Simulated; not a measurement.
# ZnC3: one candidate of a structure search, part 4 of 4

Aim: relax a trial structure of ZnC3 and see where it ends.

DFT PBE, scalar-relativistic, plane waves, PAW.

### 8 Outcome

What follows sums up all 4 parts. Changes of volume or cell count from the first structure of part 1.

```
                              quantity                                                                       value
symmetry at the end (tolerance 0.05 Å)                                                space group P6/mmm (No. 191)
                     conventional cell  a = 3.041 Å, b = 3.041 Å, c = 7.262 Å, α = 90.00°, β = 90.00°, γ = 120.00°
                                volume                                                               14.54 Å³/atom
              energy over the elements                                                               +2.11 eV/atom
                       gap on the mesh                                                                none (metal)
```

What this shows: The space group P6/mmm (No. 191) is kept, and the volume per atom grows by 32.5 % from the first guess. With a positive formation energy it can't be a ground state. No finished test with a distortion of lower symmetry is shown, so the end may be a saddle point. Layers here are held mostly by dispersion, which this level lacks, so their spacing and the stiffness across them are unreliable there. Other magnetic orders were not searched.

Cost: 6 of the runs behind this (inputs of 4 atoms) needed 2.2 s to 2.2 min of wall time each (median 33 s), on one thread of Arm Neoverse N1. For example: PBE single point (3 runs), 2.2 to 13 s each; PBE cell relaxation (2 runs), 53 s to 2.2 min each. The times give a sense of scale, and aren't a controlled comparison. The hosts were shared with other jobs. The program was a development build.
